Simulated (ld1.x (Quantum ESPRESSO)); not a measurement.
# A TM potential for cerium, from input to tests

Do these settings give a usable potential? It is generated, then checked for transferability, scattering, ghosts and hardness.

Program: ld1.x (Quantum ESPRESSO) 7.5. Reference atom: LDA (PW92), scalar-relativistic, spherical and spin-unpolarised. All values are calculated.

### 1 The atom and the settings

The settings as typed:

```json
{"element": "cerium (Ce, Z = 58)", "type": "norm-conserving Troullier–Martins (Kleinman–Bylander form)", "frozen core": "[Xe]", "valence charge": "4", "reference configuration": "4f1 5d1 6s0 6p0 (charge +2)", "partial waves": "6s (bound, empty): rc 3.40 bohr; 6p (bound, empty): rc 3.05 bohr; 5d (bound): rc 3.65 bohr; 4f (bound): rc 1.00 bohr", "local potential": "all-electron potential smoothed inside 1.25 bohr (lloc = -2)", "core correction": "a·sin(br)/r model core inside 0.90 bohr"}
```

The outer shells as boxes (Hund's rule for the drawing; the calculation is spin-unpolarised):

```
[Xe] core
4f [↑ ][  ][  ][  ][  ][  ][  ]
5d [↑ ][  ][  ][  ][  ]
6s [  ]
6p [  ][  ][  ]
```

The nodes and maxima of the atom's own shells, from an earlier all-electron run, set the scale for the radii.

All-electron outer shells of the reference configuration (LDA (PW92), scalar-relativistic, ld1.x):

```tsv
shell	level (eV)	outermost node (bohr)	outermost maximum (bohr)
5s	-53.61	0.75	1.37
5p	-36.10	0.81	1.53
4f	-18.52	–	0.71
5d	-15.03	0.92	2.10
6s	-13.92	1.79	3.33
6p	-10.08	2.08	4.01
```

### 2 Generating the potential

File Ce.in:

```
 &input
   title='Ce', zed=58., rel=1, dft='PW', iswitch=3,
   config='[Xe] 4f1 5d1 6s0 6p0',
   nld=4, rlderiv=3.95, eminld=-3.0, emaxld=5.0, deld=0.02
 /
 &inputp
   pseudotype=2, tm=.true., lloc=-2, rcloc=1.25,
   nlcc=.true., rcore=0.90,
   file_pseudopw='Ce.UPF', file_wfcaegen='ae.wfc', file_wfcncgen='nc.wfc', file_beta='beta', file_chi='chi'
 /
4
6S  1  0   0.00   0.00  3.40  3.40  0.0
6P  2  1   0.00   0.00  3.05  3.05  0.0
5D  3  2   1.00   0.00  3.65  3.65  0.0
4F  4  3   1.00   0.00  1.00  1.00  0.0
 &test
   configts(1)='4f1 5d1 6s0 6p0'
 /
```

Started as:

```console
ld1.x < Ce.in > Ce.out
```

The output, Ce.out (without the banner and most projector matrices):

```text
     Program LD1 v.7.5
     --------------------------- All-electron run ----------------------------

     Ce
     scalar relativistic calculation

     atomic number is 58.00
     dft =PW   lsd =0 sic =0 latt =0  beta=0.20 tr2=1.0E-14
     Exchange-correlation= PW
                           (   1   4   0   0   0   0   0)
     mesh =1255 r(mesh) = 100.94310 a.u. xmin = -7.00 dx = 0.01250
     1 Ry =  13.60569312 eV, c = 137.03599908

     n l     nl                  e(Ry)          e(Ha)          e(eV)
     1 0     1S 1( 2.00)     -2957.8021     -1478.9010    -40242.9475
     2 0     2S 1( 2.00)      -474.4693      -237.2347     -6455.4838
     2 1     2P 1( 6.00)      -425.2453      -212.6226     -5785.7565
     3 0     3S 1( 2.00)      -102.8839       -51.4420     -1399.8074
     3 1     3P 1( 6.00)       -87.2276       -43.6138     -1186.7925
     4 0     4S 1( 2.00)       -21.5500       -10.7750      -293.2025
     4 1     4P 1( 6.00)       -16.4347        -8.2173      -223.6052
     3 2     3D 1(10.00)       -64.9293       -32.4646      -883.4075
     5 0     5S 1( 2.00)        -3.9405        -1.9702       -53.6129
     5 1     5P 1( 6.00)        -2.6532        -1.3266       -36.0990
     4 2     4D 1(10.00)        -9.0705        -4.5352      -123.4102
     4 3     4F 1( 1.00)        -1.3612        -0.6806       -18.5195
     5 2     5D 1( 1.00)        -1.1045        -0.5522       -15.0273
     6 0     6S 1( 0.00)        -1.0234        -0.5117       -13.9235
     6 1     6P 1( 0.00)        -0.7409        -0.3705       -10.0810

     final scf error:  4.2E-15 reached in  29 iterations

     Etot =  -17706.478597 Ry,   -8853.239299 Ha, -240908.914082 eV

     Ekin =   18763.475658 Ry,    9381.737829 Ha,  255290.091720 eV
     Encl =  -42850.916646 Ry,  -21425.458323 Ha, -583016.421929 eV
     Eh   =    6785.525346 Ry,    3392.762673 Ha,   92321.775536 eV
     Exc  =    -404.562955 Ry,    -202.281477 Ha,   -5504.359410 eV

     normalization and overlap integrals

     s(1S/1S) =  1.000000  <r> =   0.0246  <r2> =    0.0008  r(max) =   0.0158
     s(2S/2S) =  1.000000  <r> =   0.1053  <r2> =    0.0131  r(max) =   0.0887
     s(2P/2P) =  1.000000  <r> =   0.0924  <r2> =    0.0104  r(max) =   0.0717
     s(3S/3S) =  1.000000  <r> =   0.2790  <r2> =    0.0889  r(max) =   0.2534
     s(3P/3P) =  1.000000  <r> =   0.2770  <r2> =    0.0889  r(max) =   0.2502
     s(4S/4S) =  1.000000  <r> =   0.6376  <r2> =    0.4588  r(max) =   0.5928
     s(4P/4P) =  1.000000  <r> =   0.6752  <r2> =    0.5184  r(max) =   0.6154
     s(3D/3D) =  1.000000  <r> =   0.2537  <r2> =    0.0759  r(max) =   0.2049
     s(5S/5S) =  1.000000  <r> =   1.5115  <r2> =    2.5658  r(max) =   1.3697
     s(5P/5P) =  1.000000  <r> =   1.7450  <r2> =    3.4430  r(max) =   1.5327
     s(4D/4D) =  1.000000  <r> =   0.7447  <r2> =    0.6433  r(max) =   0.6551
     s(4F/4F) =  1.000000  <r> =   1.0835  <r2> =    1.5320  r(max) =   0.7061
     s(5D/5D) =  1.000000  <r> =   2.5355  <r2> =    7.4145  r(max) =   2.0950
     s(6S/6S) =  1.000000  <r> =   3.6385  <r2> =   14.7617  r(max) =   3.3270
     s(6P/6P) =  1.000000  <r> =   4.3704  <r2> =   21.3468  r(max) =   4.0131

     ------------------------ End of All-electron run ------------------------

     --------------------- Generating NC pseudopotential ---------------------

      Generating local potential from pseudized AE potential:
      Matching radius rcloc =   1.2500
      Enforcing V''(0)=0 (lloc=-2)

      Local pseudo, rcloc= 1.239 Estimated cut-off energy=    20.41 Ry

      Computing core charge for nlcc:

       r > 0.91 : true rho core
       r < 0.91 : rho core = a sin(br)/r    a=  34.23  b=   2.80

      Integrated core pseudo-charge :  22.72

      Wfc   6S  rcut= 3.369  Using Troullier-Martins method

      Wfc   6P  rcut= 3.048  Using Troullier-Martins method

      Wfc   5D  rcut= 3.631  Using Troullier-Martins method

      Wfc   4F  rcut= 0.990  Using Troullier-Martins method

     ------------------- End of pseudopotential generation -------------------

     [... the all-electron block is printed once more ...]


     Computing logarithmic derivative in   3.93860
     Computing logarithmic derivative in   3.93860
     Computing the partial wave expansion
     R is outside the sphere for l=    0 j= 0.00
     R is outside the sphere for l=    1 j= 0.00
     R is outside the sphere for l=    2 j= 0.00
     R is outside the sphere for l=    3 j= 0.00

     ---------------------- Testing the pseudopotential ----------------------

     Ce
     scalar relativistic calculation

     atomic number is 58.00   valence charge is  4.00
     dft =PW   lsd =0 sic =0 latt =0  beta=0.20 tr2=1.0E-14
     mesh =1255 r(mesh) = 100.94310 xmin = -7.00 dx = 0.01250

     n l     nl             e AE (Ry)        e PS (Ry)    De AE-PS (Ry)
     4 3     4F   1( 1.00)       -1.36116       -1.36097       -0.00019
     3 2     5D   1( 1.00)       -1.10449       -1.10449        0.00000
     1 0     6S   1( 0.00)       -1.02336       -1.02336        0.00000
     2 1     6P   1( 0.00)       -0.74094       -0.74094       -0.00000

     eps = 3.2E-17  iter =  4

     Etot =  -17706.478597 Ry,   -8853.239299 Ha, -240908.914082 eV
     Etotps =   -46.406957 Ry,     -23.203478 Ha,    -631.398815 eV

     Ekin =      25.325932 Ry,      12.662966 Ha,     344.576862 eV
     Encl =     -17.430003 Ry,      -8.715002 Ha,    -237.147274 eV
     Ehrt =       2.079072 Ry,       1.039536 Ha,      28.287222 eV
     Ecxc =     -45.082508 Ry,     -22.541254 Ha,    -613.378763 eV
     (Ecc =     -41.908649 Ry,     -20.954324 Ha,    -570.196214 eV)
     Epseu=     -11.299451 Ry,      -5.649725 Ha,    -153.736861 eV

     ---------------------- End of pseudopotential test ----------------------
```

It took 2.9 s on 1 thread of Neoverse-V2, shared host. This counts the later configuration tests of the new file too.

All-electron and pseudo partial waves u(r) = r·R(r), from the program's wave files:

| r (bohr) | 4f AE | 4f PS |
| --- | --- | --- |
| 0.182 | 0.1916 | 0.0667 |
| 0.365 | 0.6401 | 0.5441 |
| 0.548 | 0.9005 | 0.9577 |
| 0.730 | 0.9553 | 0.9765 |
| 0.912 | 0.9038 | 0.9039 |
| 1.095 | 0.8104 | 0.8104 |
| 1.277 | 0.7080 | 0.7080 |
| 1.460 | 0.6094 | 0.6094 |
| 1.642 | 0.5208 | 0.5208 |
| 1.825 | 0.4427 | 0.4427 |
| 2.007 | 0.3758 | 0.3758 |
| 2.190 | 0.3183 | 0.3183 |
| 2.372 | 0.2696 | 0.2696 |
| 2.555 | 0.2280 | 0.2280 |
| 2.738 | 0.1928 | 0.1928 |
| 2.920 | 0.1630 | 0.1630 |
| 3.102 | 0.1378 | 0.1378 |
| 3.285 | 0.1163 | 0.1163 |
| 3.468 | 0.0981 | 0.0981 |
| 3.650 | 0.0828 | 0.0828 |
| 3.832 | 0.0698 | 0.0698 |
| 4.015 | 0.0588 | 0.0588 |
| 4.198 | 0.0494 | 0.0494 |
| 4.380 | 0.0416 | 0.0416 |
| 4.562 | 0.0350 | 0.0350 |
| 4.745 | 0.0294 | 0.0294 |

(Part 1 of 2 ends here.)
